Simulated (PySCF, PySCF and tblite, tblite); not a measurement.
# C8H8S: a path driven as rotation about a bond, and NMR exchange, part 2 of 2

PySCF and tblite. Atoms count from 0. The steps go on from the part before.

### 10 Shieldings, start: PBE0/cc-pVDZ

Job settings and geometry (Å):

```
{"job": {"kind": "nmr", "xc": "PBE0", "basis": "cc-pVDZ", "pop": false}, "charge": 0, "multiplicity": 1}
C     -2.723830     0.028211    -0.228545
C     -1.234928     0.005967    -0.096066
C     -0.606059     0.775322     0.881851
C      0.765157     0.778544     1.006224
C      1.559200     0.004062     0.148739
C      2.986134     0.016787     0.289089
S      4.039642    -0.824541    -0.625797
C      0.924823    -0.768181    -0.832195
C     -0.447342    -0.763693    -0.948550
H     -3.198239    -0.054720     0.747539
H     -3.073468    -0.782066    -0.862917
H     -3.042076     0.972325    -0.671698
H     -1.207366     1.375683     1.549622
H      1.239480     1.379552     1.768963
H      3.385711     0.648441     1.078921
H      1.533090    -1.366725    -1.493782
H     -0.921291    -1.365136    -1.710834
```

What it wrote:

```text
coarse grid: 15272 points
cycle   1  E = -707.3016827941  dE =  1.557e+00  |g| = 3.694e-01  |ddm| = 8.268e+00
cycle   2  E = -707.2795527797  dE =  2.213e-02  |g| = 4.804e-01  |ddm| = 1.851e+00
cycle   3  E = -707.3393358425  dE = -5.978e-02  |g| = 1.503e-01  |ddm| = 1.014e+00
cycle   4  E = -707.3456937448  dE = -6.358e-03  |g| = 3.468e-02  |ddm| = 2.996e-01
cycle   5  E = -707.3459770905  dE = -2.833e-04  |g| = 1.581e-02  |ddm| = 7.494e-02
cycle   6  E = -707.3460405078  dE = -6.342e-05  |g| = 3.445e-03  |ddm| = 2.797e-02
cycle   7  E = -707.3460440193  dE = -3.512e-06  |g| = 1.104e-03  |ddm| = 7.960e-03
final grid: 144392 points
cycle   8  E = -707.3599241165  dE = -1.415e-05  |g| = 1.156e-02  |ddm| = 8.585e-02
cycle   9  E = -707.3598354335  dE =  8.868e-05  |g| = 2.016e-02  |ddm| = 5.862e-02
cycle  10  E = -707.3599631206  dE = -1.277e-04  |g| = 2.862e-03  |ddm| = 4.005e-02
cycle  11  E = -707.3599653815  dE = -2.261e-06  |g| = 5.648e-04  |ddm| = 5.233e-03
cycle  12  E = -707.3599654723  dE = -9.077e-08  |g| = 1.830e-04  |ddm| = 1.209e-03
cycle  13  E = -707.3599654807  dE = -8.349e-09  |g| = 5.502e-05  |ddm| = 3.256e-04
cycle  14  E = -707.3599654814  dE = -7.810e-10  |g| = 1.802e-05  |ddm| = 1.213e-04
converged SCF energy = -707.3599654814

GIAO shielding tensors (ppm)
atom      isotropic    diamagn.    paramagn.     s11        s22        s33       span
  0 C      174.965     249.088     -74.123    154.746    171.304    198.844     44.098
  1 C       52.069     255.565    -203.496    -45.881     18.791    183.296    229.177
  2 C       70.527     256.089    -185.562    -26.232     61.971    175.842    202.074
  3 C       63.917     257.214    -193.297    -16.683     35.069    173.364    190.046
  4 C       60.484     251.786    -191.302    -15.156     14.349    182.257    197.413
  5 C      -35.518     246.840    -282.358   -186.447    -61.861    141.754    328.201
  6 S     -352.987    1057.210   -1410.196  -1699.210   -205.765    846.015   2545.225
  7 C       69.733     257.537    -187.803    -36.809     53.787    192.222    229.031
  8 C       69.276     256.552    -187.276    -27.738     63.838    171.728    199.466
  9 H       29.227      28.935       0.292     24.486     28.656     34.539     10.052
 10 H       29.649      29.654      -0.004     24.793     29.378     34.777      9.984
 11 H       29.049      28.706       0.343     25.268     27.267     34.612      9.343
 12 H       24.296      32.873      -8.577     20.907     22.950     29.030      8.123
 13 H       24.270      32.733      -8.463     21.396     23.882     27.531      6.134
 14 H       20.165      28.157      -7.992     15.332     18.829     26.333     11.000
 15 H       23.042      32.059      -9.017     17.614     23.582     27.930     10.316
 16 H       24.339      33.068      -8.728     20.736     23.134     29.148      8.413
```

Wall time 22 s (1 thread of Arm Neoverse V2, shared host); peak memory 0.82 GiB.

This run: HOMO -6.16 eV, LUMO -2.43 eV; dipole 4.04 D.

### 11 Single-point energy, saddle of leg 1: PBE0/cc-pVDZ

Job settings and geometry (Å):

```
{"job": {"kind": "sp", "xc": "PBE0", "basis": "cc-pVDZ", "pop": false}, "charge": 0, "multiplicity": 1}
C     -2.726171     0.065651    -0.241860
C     -1.236683     0.007745    -0.096988
C     -0.580501     0.872995     0.771201
C      0.793687     0.841984     0.904510
C      1.548700    -0.064826     0.166656
C      3.007663    -0.097251     0.299109
S      4.017653     0.784732    -0.603419
C      0.899988    -0.930538    -0.706790
C     -0.476282    -0.891077    -0.832656
H     -3.205257     0.120005     0.733930
H     -3.101014    -0.807065    -0.770496
H     -3.012146     0.955439    -0.803068
H     -1.154046     1.582860     1.349692
H      1.291004     1.523693     1.578761
H      3.418038    -0.762200     1.057700
H      1.479282    -1.631584    -1.289544
H     -0.963916    -1.570565    -1.516737
```

What it wrote:

```text
coarse grid: 15272 points
cycle   1  E = -707.2813967469  dE =  1.567e+00  |g| = 3.995e-01  |ddm| = 8.204e+00
cycle   2  E = -707.2384299842  dE =  4.297e-02  |g| = 5.783e-01  |ddm| = 1.863e+00
cycle   3  E = -707.3218680064  dE = -8.344e-02  |g| = 1.666e-01  |ddm| = 1.052e+00
cycle   4  E = -707.3296437636  dE = -7.776e-03  |g| = 3.821e-02  |ddm| = 3.105e-01
cycle   5  E = -707.3300184470  dE = -3.747e-04  |g| = 1.311e-02  |ddm| = 7.565e-02
cycle   6  E = -707.3300600780  dE = -4.163e-05  |g| = 3.688e-03  |ddm| = 2.537e-02
cycle   7  E = -707.3300640067  dE = -3.929e-06  |g| = 8.680e-04  |ddm| = 7.887e-03
final grid: 144392 points
cycle   8  E = -707.3437696173  dE = -1.546e-05  |g| = 1.151e-02  |ddm| = 8.100e-02
cycle   9  E = -707.3436873469  dE =  8.227e-05  |g| = 2.020e-02  |ddm| = 5.444e-02
cycle  10  E = -707.3438051116  dE = -1.178e-04  |g| = 3.810e-03  |ddm| = 3.577e-02
cycle  11  E = -707.3438091385  dE = -4.027e-06  |g| = 5.271e-04  |ddm| = 6.226e-03
cycle  12  E = -707.3438092092  dE = -7.067e-08  |g| = 1.734e-04  |ddm| = 1.051e-03
cycle  13  E = -707.3438092169  dE = -7.721e-09  |g| = 3.532e-05  |ddm| = 2.875e-04
cycle  14  E = -707.3438092172  dE = -3.006e-10  |g| = 1.355e-05  |ddm| = 7.736e-05
converged SCF energy = -707.3438092172
```

It took 12 s on 1 thread of Arm Neoverse V2, shared host; peak memory 0.63 GiB.

In short: HOMO -6.34 eV, LUMO -2.18 eV; dipole 2.56 D.

### 12 Shieldings, end: PBE0/cc-pVDZ

Job settings and geometry (Å):

```
{"job": {"kind": "nmr", "xc": "PBE0", "basis": "cc-pVDZ", "pop": false}, "charge": 0, "multiplicity": 1}
C     -2.728990     0.066185    -0.211674
C     -1.239540     0.015357    -0.094415
C     -0.553898     1.011022     0.600717
C      0.817892     0.987139     0.700621
C      1.557503    -0.042593     0.103624
C      2.987775    -0.088309     0.192226
S      3.928616     1.002913     0.952971
C      0.867491    -1.042830    -0.593509
C     -0.507084    -1.008932    -0.688250
H     -3.180842     0.346742     0.737664
H     -3.130963    -0.893250    -0.527048
H     -3.016053     0.816361    -0.949371
H     -1.112606     1.810217     1.066032
H      1.346933     1.758675     1.239806
H      3.472922    -0.929114    -0.297718
H      1.422888    -1.844561    -1.059039
H     -1.025233    -1.787576    -1.229516
```

What it wrote:

```text
coarse grid: 15272 points
cycle   1  E = -707.3013801485  dE =  1.558e+00  |g| = 3.693e-01  |ddm| = 8.270e+00
cycle   2  E = -707.2793080691  dE =  2.207e-02  |g| = 4.799e-01  |ddm| = 1.850e+00
cycle   3  E = -707.3390153908  dE = -5.971e-02  |g| = 1.500e-01  |ddm| = 1.014e+00
cycle   4  E = -707.3453542066  dE = -6.339e-03  |g| = 3.478e-02  |ddm| = 2.999e-01
cycle   5  E = -707.3456395211  dE = -2.853e-04  |g| = 1.585e-02  |ddm| = 7.528e-02
cycle   6  E = -707.3457032388  dE = -6.372e-05  |g| = 3.457e-03  |ddm| = 2.801e-02
cycle   7  E = -707.3457067773  dE = -3.538e-06  |g| = 1.105e-03  |ddm| = 8.010e-03
final grid: 144392 points
cycle   8  E = -707.3599970717  dE = -1.538e-05  |g| = 1.155e-02  |ddm| = 8.530e-02
cycle   9  E = -707.3599080123  dE =  8.906e-05  |g| = 2.019e-02  |ddm| = 5.881e-02
cycle  10  E = -707.3600360693  dE = -1.281e-04  |g| = 2.866e-03  |ddm| = 4.016e-02
cycle  11  E = -707.3600383397  dE = -2.270e-06  |g| = 5.635e-04  |ddm| = 5.232e-03
cycle  12  E = -707.3600384294  dE = -8.974e-08  |g| = 1.877e-04  |ddm| = 1.210e-03
cycle  13  E = -707.3600384382  dE = -8.790e-09  |g| = 5.587e-05  |ddm| = 3.310e-04
cycle  14  E = -707.3600384390  dE = -8.149e-10  |g| = 1.864e-05  |ddm| = 1.237e-04
converged SCF energy = -707.3600384390

GIAO shielding tensors (ppm)
atom      isotropic    diamagn.    paramagn.     s11        s22        s33       span
  0 C      174.882     249.081     -74.199    154.748    171.182    198.717     43.969
  1 C       52.010     255.578    -203.568    -46.009     18.758    183.280    229.289
  2 C       69.429     256.412    -186.983    -28.126     60.195    176.218    204.344
  3 C       70.106     257.456    -187.350    -36.924     54.593    192.649    229.573
  4 C       60.422     251.797    -191.375    -15.267     14.306    182.226    197.494
  5 C      -35.507     246.906    -282.413   -186.128    -62.130    141.738    327.866
  6 S     -353.231    1057.203   -1410.434  -1700.912   -204.285    845.503   2546.415
  7 C       63.541     257.295    -193.754    -16.325     33.994    172.955    189.280
  8 C       70.494     256.225    -185.731    -25.617     65.641    171.457    197.074
  9 H       29.261      29.033       0.228     24.508     28.722     34.554     10.047
 10 H       29.627      29.539       0.088     24.759     29.384     34.736      9.977
 11 H       29.048      28.704       0.343     25.449     27.070     34.623      9.174
 12 H       24.310      33.008      -8.697     20.610     22.926     29.395      8.786
 13 H       23.010      32.048      -9.038     17.564     23.527     27.938     10.374
 14 H       20.167      28.187      -8.020     15.351     18.848     26.302     10.951
 15 H       24.304      32.754      -8.450     21.438     23.902     27.571      6.133
 16 H       24.335      32.934      -8.599     21.039     23.186     28.780      7.741
```

It took 22 s on 1 thread of Arm Neoverse V2, shared host; peak memory 0.83 GiB.

Key values: HOMO -6.16 eV, LUMO -2.42 eV; dipole 4.01 D.

### 13 Second level: PBE0/cc-pVDZ + D3(BJ)

Job settings and geometry (Å):

```
{"job": {"smiles": "Cc1ccc(C=S)cc1", "charge": 0, "mult": 1, "motion": "rotation", "what": "aryl carbonyl or vinyl", "atoms": [4, 5], "drives": [{"terms": [["t", [3, 4, 5, 6], 0.25], ["t", [3, 4, 5, 14], 0.25], ["t", [7, 4, 5, 6], 0.25], ["t", [7, 4, 5, 14], 0.25]], "by": 180, "n": 12}], "study": "path", "level": {"kind": "nmr", "xc": "PBE0", "basis": "cc-pVDZ", "wide": true}, "fields": [60, 90, 200], "first": 1, "seed": 86, "kind": "pathvar"}, "charge": 0, "multiplicity": 1}
C     -2.723830     0.028211    -0.228545
C     -1.234928     0.005967    -0.096066
C     -0.606059     0.775322     0.881851
C      0.765157     0.778544     1.006224
C      1.559200     0.004062     0.148739
C      2.986134     0.016787     0.289089
S      4.039642    -0.824541    -0.625797
C      0.924823    -0.768181    -0.832195
C     -0.447342    -0.763693    -0.948550
H     -3.198239    -0.054720     0.747539
H     -3.073468    -0.782066    -0.862917
H     -3.042076     0.972325    -0.671698
H     -1.207366     1.375683     1.549622
H      1.239480     1.379552     1.768963
H      3.385711     0.648441     1.078921
H      1.533090    -1.366725    -1.493782
H     -0.921291    -1.365136    -1.710834
```

What it wrote:

```text
stationary points (kcal/mol above the start)
  n  kind          group   xTB      DFT    lowest mode
  0  minimum      C1       0.00     0.00     -19.9
  1  saddle       C1       7.92    10.16    -133.1
  2  minimum      C1      -0.01    -0.05      11.8

GFN2-xTB energies: T/K, barrier G, reaction G (kcal/mol), k forward, k back (1/s)
 150.00     7.55    -0.08       31.6       23.8
 200.00     7.62    -0.11   1.98e+04    1.5e+04
 250.00     7.70    -0.14   9.66e+05   7.34e+05
 298.15     7.79    -0.16    1.2e+07   9.18e+06
 350.00     7.90    -0.19   8.46e+07   6.46e+07
 400.00     8.02    -0.21   3.45e+08   2.64e+08
 500.00     8.28    -0.26    2.5e+09   1.92e+09

PBE0/pcSseg-1 + D3(BJ) energies: T/K, barrier G, reaction G (kcal/mol), k forward, k back (1/s)
 150.00     9.42    -0.13     0.0592     0.0386
 200.00     9.49    -0.15        178        121
 250.00     9.57    -0.18   2.23e+04   1.56e+04
 298.15     9.67    -0.20   5.11e+05   3.62e+05
 350.00     9.78    -0.23   5.73e+06   4.12e+06
 400.00     9.89    -0.26   3.28e+07   2.38e+07
 500.00    10.15    -0.31    3.8e+08   2.79e+08

PBE0/cc-pVDZ + D3(BJ) energies: T/K, barrier G, reaction G (kcal/mol), k forward, k back (1/s)
 150.00     9.78    -0.12     0.0174     0.0115
 200.00     9.85    -0.15       71.1       48.9
 250.00     9.94    -0.17   1.07e+04   7.52e+03
 298.15    10.03    -0.20   2.76e+05   1.97e+05
 350.00    10.14    -0.23   3.39e+06   2.45e+06
 400.00    10.26    -0.25   2.07e+07   1.51e+07
 500.00    10.52    -0.30   2.63e+08   1.94e+08
```

Wall time 2.5 min (1 thread of Arm Neoverse V2, shared host); peak memory 0.92 GiB. This counts the runs that the step sums up.

Barriers by level (kcal/mol; entropies in cal/(mol K)). Zero-point and thermal terms come from xTB in every row. ΔG‡ leaves symmetry out; the rate counts one path; effective ΔG‡, where given, is the barrier that would give that rate by Eyring's equation alone:

```
                 level    ΔE‡  with zero-point   ΔH‡   ΔS‡  ΔG‡ (298 K)  ΔE of reaction  k at 298 K (1/s)  effective ΔG‡
              GFN2-xTB   7.92             7.44  7.09  -2.4         7.79           -0.01           1.2e+07           7.79
PBE0/pcSseg-1 + D3(BJ)   9.79             9.32  8.96  -2.4         9.67           -0.05           5.1e+05           9.67
 PBE0/cc-pVDZ + D3(BJ)  10.16             9.68  9.33  -2.4        10.03           -0.05           2.8e+05          10.03
```

### 14 Outcome

The summary covers parts 1 to 2.

```
                        quantity                                                             value
barrier (PBE0/pcSseg-1 + D3(BJ))                                  ΔE‡ 9.8, ΔG‡(298 K) 9.7 kcal/mol
              barrier (GFN2-xTB)                                                  ΔE‡ 7.9 kcal/mol
                   rate at 298 K                                                       5.1e+05 s⁻¹
                 end of the path  -0.1 kcal/mol from the start (xTB finds it level with the start)
```

What this shows: DFT puts the top 9.8 kcal/mol above the start (xTB: 7.9); the rate from the DFT barrier is 5.1e+05 s⁻¹ at 298 K. An error of 1.4 kcal/mol changes that rate tenfold. A minimum keeps an imaginary mode. PBE0/cc-pVDZ + D3(BJ) moves the barrier from 9.8 to 10.2 kcal/mol.
